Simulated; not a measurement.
Working through vertical energies of changing the electron count of C2H6BFSi, SMILES BC(=C)[SiH2]F

With the DFT code, driven from Python.

`c2h6bfsi.xyz`
```text
11

B    -0.69940    1.47020   -0.05510
C     0.03270    0.16990   -0.27730
C     0.51460   -0.14170   -1.48510
Si    0.25060   -0.99800    1.13600
F    -1.14080   -2.06570    1.10790
H    -0.87640    2.29670   -0.95940
H    -1.19060    1.77610    0.99010
H     1.10880   -1.06600   -1.62830
H     0.45820    0.54690   -2.27690
H     1.42260   -1.78250    1.04040
H     0.18510   -0.26280    2.42830
```

Interactive session:
```pycon
>>> import dft
>>> BASIS_SET = "def2-SVPD"
>>> XC = "hf"
>>> def total_energy(molecule, charge=0, unpaired=0):
...     calc = molecule.calculation().basis(gaussian=BASIS_SET).functional(XC)
...     if charge:
...         calc = calc.charge(charge)
...     if unpaired:
...         calc = calc.spin("collinear", total=unpaired)
...     report = calc.run(threads=1, pin="off").report
...     if report["published_state_doubts"]:
...         print("  doubts:", report["published_state_doubts"])
...     return report["free_energy_ev"]
...
>>> c2h6bfsi = dft.Crystal.molecule_from_extxyz("c2h6bfsi.xyz")
>>> # delta-SCF style differences, no relaxation
>>> parent = total_energy(c2h6bfsi, 0, 0)

>>> cation = total_energy(c2h6bfsi, 1, 1)
>>> print(f"E(N)   = {parent:.5f} eV")
E(N)   = -13389.58437 eV
>>> print(f"E(N-1) = {cation:.5f} eV  (1 unpaired)")
E(N-1) = -13379.72123 eV  (1 unpaired)
>>> print(f"vertical ionisation energy {cation - parent:.3f} eV")
vertical ionisation energy 9.863 eV
```

At this unrelaxed geometry removing an electron costs 9.86 eV.

Reading the output:
- Total energies depend on the basis set; only differences at equal settings carry meaning.
- The geometry is a force-field or estimated start, not a minimum of this method, and the basis set is short of its limit. All parts are taken at fixed geometry, without zero-point energy. At an unrelaxed start these energies can be a whole eV from those at the minimum, and a small affinity can change sign.
- Hartree-Fock leaves correlation out, so bond, atomisation and ionisation energies come out well too low.
- Finished in 27 s on 1 thread of Arm Neoverse V1 (shared host), peak memory 0.62 GiB.

(Lines on the test bed's own set-up are left out of the output.)
